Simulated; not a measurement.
# Cd2Hg3O5: a trial structure relaxed

Aim: relax a trial structure of Cd2Hg3O5 and see where it ends.

Computed with an electronic-structure code (DFT PBE, scalar-relativistic, plane waves, PAW, unless a step's input says otherwise).

2 further runs of the same task are left out: 1 that didn't finish, 1 set aside as unsound or not needed.

**1. The starting structure**

Symmetry: R-3m, No. 166, trigonal system. Conventional cell: a = 3.668 Å, b = 3.668 Å, c = 44.919 Å, α = 90.00°, β = 90.00°, γ = 120.00°. Cd (site symmetry 3m) is surrounded by 6 O at 2.59 Å. Hg (site symmetry 3m) has 6 O at 2.59 Å as nearest neighbours. Around Hg (site symmetry -3m) lie 6 O at 2.59 Å. O (site symmetry -3m) has 6 Cd at 2.59 Å as nearest neighbours. O (site symmetry 3m) is surrounded by 3 Hg at 2.59 Å and 3 Cd at 2.59 Å. O (site symmetry 3m) has 6 Hg at 2.59 Å as nearest neighbours.

As a file:

```xyz
10
Lattice="1.8338 1.0587 14.9729 -1.8338 1.0587 14.9729 0.0000 -2.1175 14.9729" Properties=species:S:1:pos:R:3 pbc="T T T"
Cd    0.0000    0.0000   13.4756
Cd    0.0000    0.0000   31.4431
Hg    0.0000    0.0000    4.4919
Hg    0.0000    0.0000   22.4593
Hg    0.0000    0.0000   40.4268
O     0.0000    0.0000    0.0000
O     0.0000    0.0000   17.9675
O     0.0000    0.0000   35.9349
O     0.0000    0.0000    8.9837
O     0.0000    0.0000   26.9512
```

The start is an ordering of an alloy on its end members' structure types: elements ordered on the sites of the CdO type, Cd/Hg on Cd (R-3m, No. 166).

**2. A first look at the guess**

File input.yaml:

```yaml
crystal:
  lattice:
    - [1.83379603, 1.05874263, 14.97288189]
    - [-1.83379603, 1.05874263, 14.97288189]
    - [0.0, -2.11748526, 14.97288189]
  atoms:
    - { symbol: Cd, position: [0.3, 0.3, 0.3] }
    - { symbol: Cd, position: [0.7, 0.7, 0.7] }
    - { symbol: Hg, position: [0.1, 0.1, 0.1] }
    - { symbol: Hg, position: [0.5, 0.5, 0.5] }
    - { symbol: Hg, position: [0.9, 0.9, 0.9] }
    - { symbol: O, position: [0.0, 0.0, 0.0] }
    - { symbol: O, position: [0.4, 0.4, 0.4] }
    - { symbol: O, position: [0.8, 0.8, 0.8] }
    - { symbol: O, position: [0.2, 0.2, 0.2] }
    - { symbol: O, position: [0.6, 0.6, 0.6] }
basis:
  ecutwfc: 420
kpoints:
  mp_grid: { grid: [6, 6, 6] }
hamiltonian:
  xc: pbe
scf:
  occupations: { method: gaussian, width: 0.1 }
  lower_state_search: "off"
output:
  forces: true
  stress: true
  eigenvalues: true
```

Run with:

```
$ dft run input.yaml --threads 4 --pin off --max-ram 8192MiB --backend cpu --events-out ev --progress --plain --runs-dir out
```

The log of the run, cut to the lines that bear on the results:

```text
Warning: RAYON_NUM_THREADS=4 ignored (pool sized by the plan → 4); use --threads N
[...]
Pseudopotentials: kind: paw
Pseudopotential: Cd, paw, valence charge 20, recommended cutoff 420 eV (normal), Cd.paw
Pseudopotential: Hg, paw, valence charge 20, recommended cutoff 420 eV (normal), Hg.paw
Pseudopotential: O, paw, valence charge 6, recommended cutoff 420 eV (normal), O.paw
Functional definition: PBE
[...]
Crystal: 10 atoms, lattice volume = 174.421 Å³
Basis set: ecut = 420 eV, 3393 PW (Γ), FFT grids on a1−a3, a2−a3, a3, exchange–correlation on 50×50×216 points (8 copies of the dense FFT grid, shifted against one another)
Bands: 78, of which v1, the nominal top of the filled ones, is band 65 counted from 1 (64 counted from 0)
[...]
Entropy (-TS):   -0.010525 eV (-1.053 meV/atom)
Fermi energy:    8.857399 eV
[...]
--- Forces (eV/Å), atoms counted from 1 ---
  atom   1  Cd     0.00000000     0.00000000     0.00791163
  atom   2  Cd    -0.00000000    -0.00000000    -0.00791163
  atom   3  Hg    -0.00000000    -0.00000000    -0.02653707
  atom   4  Hg    -0.00000000     0.00000000     0.00000000
  atom   5  Hg     0.00000000     0.00000000     0.02653707
  atom   6  O     -0.00000000    -0.00000000    -0.00000000
  atom   7  O      0.00000000     0.00000000    -0.38574198
  atom   8  O     -0.00000000     0.00000000     0.00951648
[...]
--- Stress (GPa, compression-positive) ---
      -13.856073       0.000000       0.000000
        0.000000     -13.856073      -0.000000
        0.000000      -0.000000     -13.944228
  P = ⅓ Tr σ = -13.8855 GPa (-138.855 kbar)
--- Band table (eV; the first three rows and the last of 32) ---
[...]
```

Wall time 8.3 s (4 threads of Intel Xeon at 2.70GHz, shared host); peak memory 0.8 GiB.

From the probe: pressure -13.9 GPa, largest force 0.39 eV/Å, gap on this mesh none (metal). A guess like this is first relaxed loosely on the coarse mesh.

(Part 1 of 3 ends here.)
